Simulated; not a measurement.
# B3W: one candidate structure, part 3 of 4

Aim: relax B3W from this start, A15 type (Pm-3n, No. 223), and see where it ends.

DFT PBE, scalar-relativistic, plane waves, PAW.

## (7) Random kick, then relaxation

Atoms are moved at random (σ = 0.15 Å a coordinate) and the cell is strained at random by about 1.5 %.

The input, input.yaml:

```yaml
crystal:
  lattice:
    - [4.2025784872, -0.0250255974, 0.0284456127]
    - [-0.0250255974, 4.1858909979, -0.0020576122]
    - [0.0284456127, -0.0020576122, 4.0427649385]
  atoms:
    - { symbol: B, position: [0.9949118361, 0.4523422579, 0.2131567831] }
    - { symbol: B, position: [0.9669888913, 0.5280336964, 0.7634930561] }
    - { symbol: B, position: [0.2296896033, 0.0770564503, 0.5132651772] }
    - { symbol: B, position: [0.8003305557, -0.0353281464, 0.4897804866] }
    - { symbol: B, position: [0.4783532505, 0.7548934319, 0.9978979327] }
    - { symbol: B, position: [0.4534182855, 0.19105345, 0.0090689211] }
    - { symbol: W, position: [0.0616904308, 0.0305249803, -0.0367263159] }
    - { symbol: W, position: [0.5146171467, 0.5014238796, 0.5500639591] }
basis:
  ecutwfc: 420
kpoints:
  mp_grid: { grid: [6, 6, 6] }
hamiltonian:
  xc: pbe
scf:
  occupations: { method: gaussian, width: 0.1 }
output:
  forces: true
  stress: true
  eigenvalues: true
relax:
  adjacent_minimum: "off"
  f_tol: 0.015
  max_steps: 120
  cell: { stress_tol: 0.15 }
```

Run with:

```bash
$ dft run input.yaml --threads 1 --pin off --max-ram 2560MiB --backend cpu --events-out ev --progress --plain --runs-dir out
```

What it wrote:

```text
Warning: RAYON_NUM_THREADS=1 ignored (pool sized by the plan → 1); use --threads N
Engine: dft, x86_64-unknown-linux-gnu
Pseudopotentials: kind: paw
Pseudopotential: B, paw, valence charge 3, recommended cutoff 420 eV (normal), B.paw
Pseudopotential: W, paw, valence charge 14, recommended cutoff 420 eV (normal), W.paw
Functional definition: PBE
  parameter kappa = 0.804
  parameter beta = 0.06672455060314922
  exchange = pbe_x(kappa = kappa, mu = beta*pi^2/3)
  correlation = pbe_c(beta = beta)
Crystal: 8 atoms, lattice volume = 71.113 Å³
Basis set: ecut = 420 eV, 1363 PW (Γ), exchange–correlation on 60×60×60 points (8 copies of the dense FFT grid, shifted against one another)
Bands: 31, of which v1, the nominal top of the filled ones, is band 23 counted from 1 (22 counted from 0)
Symmetry: 1 space group operations
Space group: P1 (ITA 1), of the structure as read, at distance tolerance 4.1e-5 Å
k-points: 112 of 216 (time reversal used)
Non-local potential: B, projectors of the file, l = 0: 2, l = 1: 2, l = 2: 1
Non-local potential: W, projectors of the file, l = 0: 3, l = 1: 2, l = 2: 2, l = 3: 1
PAW form: soft (Blöchl's): semilocal exchange-correlation on the pseudo side does not see the compensation charge
PAW one-centre angular grid: B, 110 points (default); XC on 64 Gauss nodes
PAW one-centre angular grid: W, 590 points (default); XC on 64 Gauss nodes
Initial density: superposition of atomic densities (neutral atoms: chi_scale 0, normalization atom), corrected by the library's trained network
Initial wavefunctions: pseudopotential atomic-orbital guess
Functional: x = pbe(κ = 0.804, μ = 0.2195149727645171), c = pbe(β = 0.06672455060314922)
SCF iter   1: F=—  HF=-21695.190294 eV  |F-HF|=—  |Δ(HF+E_count)|=         —  Δρ=1.12e-2  dr2=7.03e-2  ethr=1.77e-3  ⟨swp⟩=5.6  Hψ=15388  notcnv=0
preconditioner: auto → Kerker (q_TF=auto, 2.537 Å⁻¹)  [metal: Δε(μ)=0.010 eV  Ē_g=8.160 eV  σ=0.100 eV  W_gap=0.06  n_scr=18 (ndim 8)  ℏωp=24.1 eV  f_vac=0.000  D(μ)=2.61/eV (n_scr^D=18)]
SCF iter   2: F=—  HF=-21695.182023 eV  |F-HF|=—  |Δ(HF+E_count)|=   8.27e-3  Δρ=6.29e-3  dr2=2.02e-2  ethr=1.53e-4  ⟨swp⟩=1.0  Hψ=4368  notcnv=0
SCF iter   3: F=—  HF=-21695.179254 eV  |F-HF|=—  |Δ(HF+E_count)|=   2.77e-3  Δρ=8.29e-4  dr2=4.38e-4  ethr=4.38e-5  ⟨swp⟩=2.7  Hψ=5529  notcnv=0
SCF iter   4: F=—  HF=-21695.179191 eV  |F-HF|=—  |Δ(HF+E_count)|=   6.31e-5  Δρ=2.01e-4  dr2=2.96e-5  ethr=9.53e-7  ⟨swp⟩=2.2  Hψ=4514  notcnv=0
SCF iter   5: F=—  HF=-21695.179187 eV  |F-HF|=—  |Δ(HF+E_count)|=   4.17e-6  Δρ=6.37e-5  dr2=3.64e-6  ethr=6.44e-8  ⟨swp⟩=2.1  Hψ=4779  notcnv=0
SCF iter   6: F=—  HF=-21695.179186 eV  |F-HF|=—  |Δ(HF+E_count)|=   4.33e-7  Δρ=1.71e-5  dr2=2.50e-7  ethr=7.92e-9  ⟨swp⟩=2.1  Hψ=4485  notcnv=0
SCF iter   7: F=-21695.179186 eV  HF=-21695.179186 eV  |F-HF|=1.91e-8  |Δ(HF+E_count)|=   1.78e-8  Δρ=4.94e-6  dr2=2.73e-8  ethr=2.17e-10  ⟨swp⟩=9.2  Hψ=13294  notcnv=0
SCF 1 converged in 7 iterations: F = -21695.179186 eV  dr2 = 2.73e-8
relax step   1: F+E_penalty+E_count = -21695.17918644 eV  Δ(F+E_penalty+E_count) = +0.000e0 eV  max|allowed force component| = 1.030e1 eV/Å  Δτ_max = 0.0000 Å  P = +30.550 GPa  Ω = 71.113 Å³  (7 SCF iters, dr2 threshold 1.00e-7 eV, accepted)
[... from here on, the SCF cycles and remarks between the steps are left out ...]
relax step   2: F+E_penalty+E_count = -21698.84222471 eV  Δ(F+E_penalty+E_count) = -3.663e0 eV  max|allowed force component| = 3.668e0 eV/Å  Δτ_max = 0.1994 Å  P = +5.452 GPa  Ω = 71.988 Å³  energy of the carried Pulay correction = -1.202e-3 eV  (7 SCF iters, dr2 threshold 8.00e-7 eV, accepted)
relax step   3: F+E_penalty+E_count = -21701.09146515 eV  Δ(F+E_penalty+E_count) = -2.249e0 eV  max|allowed force component| = 1.920e0 eV/Å  Δτ_max = 0.2000 Å  P = +0.762 GPa  Ω = 70.237 Å³  energy of the carried Pulay correction = +1.216e-3 eV  (7 SCF iters, dr2 threshold 8.00e-7 eV, accepted)
relax step   4: F+E_penalty+E_count = -21701.97110737 eV  Δ(F+E_penalty+E_count) = -8.796e-1 eV  max|allowed force component| = 1.453e0 eV/Å  Δτ_max = 0.1950 Å  P = +5.240 GPa  Ω = 68.434 Å³  energy of the carried Pulay correction = +3.770e-3 eV  (6 SCF iters, dr2 threshold 8.00e-7 eV, accepted)
relax step   5: F+E_penalty+E_count = -21702.31692169 eV  Δ(F+E_penalty+E_count) = -3.458e-1 eV  max|allowed force component| = 5.487e-1 eV/Å  Δτ_max = 0.2000 Å  P = +2.490 GPa  Ω = 68.793 Å³  energy of the carried Pulay correction = +3.257e-3 eV  (6 SCF iters, dr2 threshold 8.00e-7 eV, accepted)
relax step   6: F+E_penalty+E_count = -21702.47309139 eV  Δ(F+E_penalty+E_count) = -1.562e-1 eV  max|allowed force component| = 5.876e-1 eV/Å  Δτ_max = 0.2000 Å  P = -0.056 GPa  Ω = 69.165 Å³  energy of the carried Pulay correction = +2.728e-3 eV  (6 SCF iters, dr2 threshold 8.00e-7 eV, accepted)
relax step   7: F+E_penalty+E_count = -21702.84054898 eV  Δ(F+E_penalty+E_count) = -3.675e-1 eV  max|allowed force component| = 1.220e0 eV/Å  Δτ_max = 0.1951 Å  P = +0.627 GPa  Ω = 69.507 Å³  energy of the carried Pulay correction = +2.243e-3 eV  (6 SCF iters, dr2 threshold 8.00e-7 eV, accepted)
relax step   8: F+E_penalty+E_count = -21703.64352286 eV  Δ(F+E_penalty+E_count) = -8.030e-1 eV  max|allowed force component| = 1.486e0 eV/Å  Δτ_max = 0.1949 Å  P = +0.633 GPa  Ω = 69.683 Å³  energy of the carried Pulay correction = +1.994e-3 eV  (6 SCF iters, dr2 threshold 8.00e-7 eV, accepted)
relax step   9: F+E_penalty+E_count = -21704.31425656 eV  Δ(F+E_penalty+E_count) = -6.707e-1 eV  max|allowed force component| = 9.033e-1 eV/Å  Δτ_max = 0.1322 Å  P = +1.576 GPa  Ω = 69.492 Å³  energy of the carried Pulay correction = +2.265e-3 eV  (6 SCF iters, dr2 threshold 8.00e-7 eV, accepted)
relax step  10: F+E_penalty+E_count = -21703.98930782 eV  Δ(F+E_penalty+E_count) = +3.249e-1 eV  max|allowed force component| = 2.026e0 eV/Å  Δτ_max = 0.1964 Å  P = +5.374 GPa  Ω = 69.518 Å³  energy of the carried Pulay correction = +2.228e-3 eV  (6 SCF iters, dr2 threshold 8.00e-7 eV, rejected (line search))
relax step  11: F+E_penalty+E_count = -21704.55871851 eV  Δ(F+E_penalty+E_count) = -2.445e-1 eV  max|allowed force component| = 5.531e-1 eV/Å  Δτ_max = 0.0982 Å  P = +0.357 GPa  Ω = 69.981 Å³  energy of the carried Pulay correction = +1.576e-3 eV  (8 SCF iters, accepted)
relax step  12: F+E_penalty+E_count = -21704.66304678 eV  Δ(F+E_penalty+E_count) = -1.043e-1 eV  max|allowed force component| = 2.993e-1 eV/Å  Δτ_max = 0.0996 Å  P = +1.298 GPa  Ω = 69.998 Å³  energy of the carried Pulay correction = +1.552e-3 eV  (6 SCF iters, dr2 threshold 8.00e-7 eV, accepted)
relax step  13: F+E_penalty+E_count = -21704.66297048 eV  Δ(F+E_penalty+E_count) = +7.631e-5 eV  max|allowed force component| = 3.281e-1 eV/Å  Δτ_max = 0.1500 Å  P = -0.113 GPa  Ω = 70.254 Å³  energy of the carried Pulay correction = +1.193e-3 eV  (6 SCF iters, dr2 threshold 8.00e-7 eV, accepted)
relax step  14: F+E_penalty+E_count = -21704.62021210 eV  Δ(F+E_penalty+E_count) = +4.276e-2 eV  max|allowed force component| = 5.005e-1 eV/Å  Δτ_max = 0.1970 Å  P = +0.988 GPa  Ω = 70.258 Å³  energy of the carried Pulay correction = +1.188e-3 eV  (6 SCF iters, dr2 threshold 8.00e-7 eV, rejected (line search))
relax step  15: F+E_penalty+E_count = -21704.68591501 eV  Δ(F+E_penalty+E_count) = -2.294e-2 eV  max|allowed force component| = 2.055e-1 eV/Å  Δτ_max = 0.0834 Å  P = -0.846 GPa  Ω = 70.448 Å³  energy of the carried Pulay correction = +9.215e-4 eV  (8 SCF iters, accepted)
relax step  16: F+E_penalty+E_count = -21704.68524825 eV  Δ(F+E_penalty+E_count) = +6.668e-4 eV  max|allowed force component| = 3.998e-1 eV/Å  Δτ_max = 0.0505 Å  P = +0.011 GPa  Ω = 70.372 Å³  energy of the carried Pulay correction = +1.029e-3 eV  (6 SCF iters, dr2 threshold 8.00e-7 eV, rejected (line search))
relax step  17: F+E_penalty+E_count = -21704.69421148 eV  Δ(F+E_penalty+E_count) = -8.296e-3 eV  max|allowed force component| = 6.638e-2 eV/Å  Δτ_max = 0.0247 Å  P = +0.245 GPa  Ω = 70.248 Å³  energy of the carried Pulay correction = +1.202e-3 eV  (7 SCF iters, accepted)
relax step  18: F+E_penalty+E_count = -21704.69453653 eV  Δ(F+E_penalty+E_count) = -3.250e-4 eV  max|allowed force component| = 4.664e-2 eV/Å  Δτ_max = 0.0092 Å  P = -0.056 GPa  Ω = 70.363 Å³  energy of the carried Pulay correction = +1.040e-3 eV  (6 SCF iters, dr2 threshold 4.06e-7 eV, accepted)
relax step  19: F+E_penalty+E_count = -21704.69485177 eV  Δ(F+E_penalty+E_count) = -3.152e-4 eV  max|allowed force component| = 1.592e-2 eV/Å  Δτ_max = 0.0065 Å  P = +0.049 GPa  Ω = 70.340 Å³  energy of the carried Pulay correction = +1.073e-3 eV  (6 SCF iters, dr2 threshold 1.40e-7 eV, accepted)
relax step  20: F+E_penalty+E_count = -21704.69486690 eV  Δ(F+E_penalty+E_count) = -1.513e-5 eV  max|allowed force component| = 5.939e-3 eV/Å  Δτ_max = 0.0031 Å  P = -0.033 GPa  Ω = 70.357 Å³  energy of the carried Pulay correction = +1.050e-3 eV  (6 SCF iters, dr2 threshold 1.58e-8 eV, accepted)
relax step  21: F+E_penalty+E_count = -21704.76618575 eV  Δ(F+E_penalty+E_count) = -7.132e-2 eV  max|allowed force component| = 1.131e-2 eV/Å  Δτ_max = 0.0000 Å  P = +0.873 GPa  Ω = 70.357 Å³  stress off target by 2.42e0 GPa  SCF on the basis re-selected at this cell (its energy is not comparable with the rows above)  (6 SCF iters)
relax step  22: F+E_penalty+E_count = -21704.76169332 eV  Δ(F+E_penalty+E_count) = +4.492e-3 eV  max|allowed force component| = 1.180e-1 eV/Å  Δτ_max = 0.0489 Å  P = +0.578 GPa  Ω = 70.479 Å³  energy of the carried Pulay correction = -1.865e-4 eV  (6 SCF iters, dr2 threshold 8.00e-7 eV, rejected (line search))
relax step  23: F+E_penalty+E_count = -21704.76792175 eV  Δ(F+E_penalty+E_count) = -1.736e-3 eV  max|allowed force component| = 4.292e-2 eV/Å  Δτ_max = 0.0051 Å  P = -0.291 GPa  Ω = 70.630 Å³  energy of the carried Pulay correction = -4.149e-4 eV  (7 SCF iters, accepted)
relax step  24: F+E_penalty+E_count = -21704.76813871 eV  Δ(F+E_penalty+E_count) = -2.170e-4 eV  max|allowed force component| = 4.055e-2 eV/Å  Δτ_max = 0.0096 Å  P = -0.021 GPa  Ω = 70.593 Å³  energy of the carried Pulay correction = -3.557e-4 eV  (6 SCF iters, dr2 threshold 6.75e-7 eV, accepted)
relax step  25: F+E_penalty+E_count = -21704.76827136 eV  Δ(F+E_penalty+E_count) = -1.327e-4 eV  max|allowed force component| = 5.911e-3 eV/Å  Δτ_max = 0.0033 Å  P = -0.016 GPa  Ω = 70.579 Å³  energy of the carried Pulay correction = -3.362e-4 eV  (6 SCF iters, dr2 threshold 1.03e-7 eV, accepted)
relax step  26: F+E_penalty+E_count = -21704.76862873 eV  Δ(F+E_penalty+E_count) = -3.574e-4 eV  max|allowed force component| = 5.896e-3 eV/Å  Δτ_max = 0.0000 Å  P = -0.012 GPa  Ω = 70.579 Å³  stress off target by 3.29e-2 GPa  SCF on the basis re-selected at this cell (its energy is not comparable with the rows above)  (7 SCF iters)
basis re-selected at this cell: Δ(F+E_penalty+E_count) = -3.574e-4 eV, ΔP = +0.005 GPa vs the last step (what re-selecting the basis moved, of the pressure what is left beyond the Pulay correction that the steps carried, after the strain that the cell walked since its last selection, with what the two solves' SCF thresholds leave and, on support functions, any second-order correction that the steps lacked; it is no measure of the basis error at this ecutwfc). This SCF's stress stands 3.29e-2 GPa from its target on what of the cell is left free (relax.cell.stress_tol is 1.50e-1 GPa) and its largest allowed force component is 5.90e-3 eV/Å (relax.f_tol is 1.50e-2 eV/Å): within both
SCF converged after 7 iterations
Free energy (F): -21704.768629 eV
Harris-Foulkes:  -21704.768629 eV  (|F-HF|=3.64e-12)
Internal energy: -21704.760897 eV  (E = F + TS)
E sigma→0 (E₀):  -21704.764763 eV
Entropy (-TS):   -0.007731 eV (-0.966 meV/atom)
Fermi energy:    16.604143 eV
--- Per-component energies (eV) ---
  E_band       = -171.194671
  E_kinetic    = 1198.175481
  E_local      = -1727.838660  (includes V_loc(G=0)·N_el)
  E_nonlocal   = 68.880471
  E_hartree    = 633.108967
  E_xc         = -729.412553
  E_vxc        = -710.163896  (∫ρ·V_xc dr)
  E_paw        = -17596.658289  (= ΣΔE_a)
  E_vpaw       = -266.465861  (= ΣTr[D̂ρ^β])
  E_aug_tail   = -0.000138  (compensation charges beyond the density's cutoff)
  E_ewald      = -3551.016175
  E_smearing   = -0.007731  (= −TS)
  E_closure    = 0.000000  (closes the sum)
  Σ components = -21704.768629   (vs F -21704.768629, Δ=0.00e0)
--- Forces (eV/Å), atoms counted from 1 ---
  atom   1  B     -0.00034740     0.00303922    -0.00300142
  atom   2  B      0.00007548    -0.00177110     0.00230197
  atom   3  B     -0.00344024    -0.00192187    -0.00158179
  atom   4  B      0.00234336     0.00216286     0.00233971
  atom   5  B      0.00135037     0.00262696     0.00147960
  atom   6  B     -0.00176158    -0.00133072    -0.00440034
  atom   7  W     -0.00048856    -0.00143202    -0.00303368
  atom   8  W      0.00226856    -0.00137335     0.00589593
  max |Σ_I F_I| component: 1.93e-8 eV/Å
--- Stress (GPa, compression-positive) ---
       -0.007154       0.023350       0.003721
        0.023350      -0.009092       0.009416
        0.003721       0.009416      -0.018356
  P = ⅓ Tr σ = -0.0115 GPa (-0.115 kbar)
--- Band table (eV; the first three rows and the last of 112) ---
  k-point 0: bands = ["-57.8789", "-57.5039", "-22.2576", "-22.2076", "-22.2029", "-21.9011", "-21.7872", "-21.7329", "1.7732", "6.5134", "7.3632", "8.6866", "9.9131", "10.2016", "10.4870", "10.8683", "11.4956", "12.0137", "12.5880", "13.5813", "13.9645", "15.0640", "15.9017", "17.0631", "17.7882", "19.7339", "20.5291", "20.8001", "20.9246", "22.0406", "22.2244"]
[... 3 lines left out ...]
--- Relaxed structure (24 steps of the walk, 20 accepted, 2 SCFs on fresh bases) ---
  F+E_penalty+E_count = -21704.76862873 eV   max|allowed force component| = 5.896e-3 eV/Å   (the final SCF, on the basis selected at the relaxed cell)
  cell:  # Å, volume = 70.5792 Å³
    - [4.344915215722808, 0.662958841347938, 0.5297608918745422]
    - [0.659352062247219, 4.148141109004068, -0.06748943615695503]
    - [0.5107366889821021, -0.05768086819627257, 4.080555549943189]
  atoms:
    - { symbol: B, position: [0.9006611789043348, 0.6030684914354163, 0.19770851426165784] }
    - { symbol: B, position: [0.8953380652850722, 0.6059674996650053, 0.7509357802860528] }
    - { symbol: B, position: [0.3327218860880699, -0.022933146236856237, 0.3784326182641604] }
    - { symbol: B, position: [0.9341966707370124, -0.09025810906123402, 0.46962056762481585] }
    - { symbol: B, position: [0.534997536945818, 0.6257443134033683, 1.0661733129876463] }
    - { symbol: B, position: [0.36234130213244425, 0.29724572226215495, 0.11899164505447782] }
    - { symbol: W, position: [0.03824250472526396, 0.07462514132472316, -0.05929707175748632] }
    - { symbol: W, position: [0.5015008550819832, 0.4065400872074226, 0.5774346332786755] }
```

Wall time 4.8 min (1 thread of Intel Xeon 6975P-C (Granite Rapids), shared host); peak memory 0.51 GiB.

Step by step:

| step | E - E(step 1) (eV/cell) | largest force component (eV/Å) | pressure (GPa) | volume (Å³) |
| --- | --- | --- | --- | --- |
| 1 | 0.0000 | 10.2961 | 30.55 | 71.11 |
| 2 | -3.6630 | 3.6680 | 5.45 | 71.99 |
| 3 | -5.9123 | 1.9203 | 0.76 | 70.24 |
| 4 | -6.7919 | 1.4530 | 5.24 | 68.43 |
| 5 | -7.1377 | 0.5487 | 2.49 | 68.79 |
| 6 | -7.2939 | 0.5876 | -0.06 | 69.16 |
| 7 | -7.6614 | 1.2198 | 0.63 | 69.51 |
| 8 | -8.4643 | 1.4855 | 0.63 | 69.68 |
| 9 | -9.1351 | 0.9033 | 1.58 | 69.49 |
| 10 | -8.8101 | 2.0264 | 5.37 | 69.52 |
| 11 | -9.3795 | 0.5531 | 0.36 | 69.98 |
| 12 | -9.4839 | 0.2993 | 1.30 | 70.00 |
| 13 | -9.4838 | 0.3281 | -0.11 | 70.25 |
| 14 | -9.4410 | 0.5005 | 0.99 | 70.26 |
| 15 | -9.5067 | 0.2055 | -0.85 | 70.45 |
| 16 | -9.5061 | 0.3998 | 0.01 | 70.37 |
| 17 | -9.5150 | 0.0664 | 0.25 | 70.25 |
| 18 | -9.5154 | 0.0466 | -0.06 | 70.36 |
| 19 | -9.5157 | 0.0159 | 0.05 | 70.34 |
| 20 | -9.5157 | 0.0059 | -0.03 | 70.36 |
| 21 | -9.5870 | 0.0113 | 0.87 | 70.36 |
| 22 | -9.5825 | 0.1180 | 0.58 | 70.48 |
| 23 | -9.5887 | 0.0429 | -0.29 | 70.63 |
| 24 | -9.5890 | 0.0405 | -0.02 | 70.59 |
| 25 | -9.5891 | 0.0059 | -0.02 | 70.58 |
| 26 | -9.5894 | 0.0059 | -0.01 | 70.58 |

Step 1 is the start. Steps 21, 26 each repeat the geometry before them on a plane-wave basis chosen anew, so the energy can jump there without any move. Steps 10, 14, 16, 22 were tried and not accepted.

|  | before | after | change |
| --- | --- | --- | --- |
| a (Å) | 4.203 | 4.427 | +5.3 % |
| b (Å) | 4.186 | 4.201 | +0.4 % |
| c (Å) | 4.043 | 4.113 | +1.7 % |
| α (°) | 90.06 | 90.59 | +0.6 % |
| β (°) | 89.21 | 76.20 | -14.6 % |
| γ (°) | 90.68 | 72.54 | -20.0 % |
| volume (Å³/atom) | 8.89 | 8.82 | -0.7 % |
| shortest distance (Å) | 1.783 | 1.742 | -2.3 % |
| space group (0.01 Å) | P1 | P1 | same |

Against the unmoved cell on the same mesh the energy changed by -806.6 meV/atom and the volume by -2.1 %; the space group found is P1 at a tolerance of 0.1 Å. It fell into a lower structure: the start was a saddle or a shallow minimum. That structure is relaxed properly next.

## (8) Quick check of gap, pressure and forces (the lower structure)

The input, input.yaml:

```yaml
crystal:
  lattice:
    - [4.1127986389, 0.0, 0.0]
    - [-0.0432570374, 4.2005360914, 0.0]
    - [-1.055871366, -1.3390662792, 4.0853991749]
  atoms:
    - { symbol: B, position: [0.1977085143, 0.6030684914, 0.0993388211] }
    - { symbol: B, position: [0.7509357803, 0.6059674997, 0.1046619347] }
    - { symbol: B, position: [0.3784326183, 0.9770668538, 0.6672781139] }
    - { symbol: B, position: [0.4696205676, 0.9097418909, 0.0658033293] }
    - { symbol: B, position: [0.066173313, 0.6257443134, 0.4650024631] }
    - { symbol: B, position: [0.1189916451, 0.2972457223, 0.6376586979] }
    - { symbol: W, position: [0.9407029282, 0.0746251413, 0.9617574953] }
    - { symbol: W, position: [0.5774346333, 0.4065400872, 0.4984991449] }
basis:
  ecutwfc: 420
kpoints:
  mp_grid: { grid: [4, 4, 4] }
hamiltonian:
  xc: pbe
scf:
  occupations: { method: gaussian, width: 0.1 }
  lower_state_search: "off"
output:
  forces: true
  stress: true
  eigenvalues: true
```

Run with:

```bash
$ dft run input.yaml --threads 1 --pin off --max-ram 2560MiB --backend cpu --events-out ev --progress --plain --runs-dir out
```

What it wrote, shortened:

```text
[...]
SCF converged after 6 iterations
Free energy (F): -21704.789175 eV
[...]
E sigma→0 (E₀):  -21704.786702 eV
Entropy (-TS):   -0.004947 eV (-0.618 meV/atom)
Fermi energy:    16.583132 eV
[...]
--- Forces (eV/Å), atoms counted from 1 ---
  atom   1  B     -0.00996618    -0.01104079    -0.02010648
  atom   2  B      0.01563864     0.04047803    -0.03646739
  atom   3  B      0.01419624     0.01273560     0.06668466
[...]
  atom   5  B      0.02107420     0.00921040    -0.04680624
  atom   6  B      0.04705055    -0.00564127    -0.02369455
  atom   7  W     -0.00740294     0.05961727     0.04305807
  atom   8  W     -0.09521606    -0.11826763     0.06983986
[...]
--- Stress (GPa, compression-positive) ---
        0.259349       0.135978      -0.225149
        0.135978      -0.695282      -0.469721
       -0.225149      -0.469721       0.098946
  P = ⅓ Tr σ = -0.1123 GPa (-1.123 kbar)
--- Band table (eV; the first three rows and the last of 36) ---
[...]
```

Wall time 2.9 s (1 thread of Intel Xeon 6975P-C (Granite Rapids), shared host); peak memory 0.37 GiB.

The probe gives pressure -0.1 GPa, largest force 0.17 eV/Å, gap on this mesh none (metal). The gap decides the next run's mesh: 10×10×10 points.

(Part 3 of 4 ends here.)
